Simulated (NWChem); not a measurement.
|  | SMILES | formula | geometry optimised at |
|---|---|---|---|
| A | N[SiH2]N | SiN2H6 | PBE0/def2-SVP |
| B | C(=C)CN | C3H7N | PBE0/def2-SVP |
| C | O[Si](O)(F)Cl | SiH2O2ClF | PBE0/def2-SVP |
| D | N[SiH](Br)N | SiN2H5Br | PBE0/def2-SVP |

Rank by solvation free energy in water, lowest first, as NWChem gives it at PBE0/def2-SVP with SMD on gas-phase geometries. Flexible species stand in one conformer each, which need not be the lowest.

C (-8.4 kcal/mol), D (-3.6 kcal/mol), B (-2.9 kcal/mol), A (-1.8 kcal/mol)
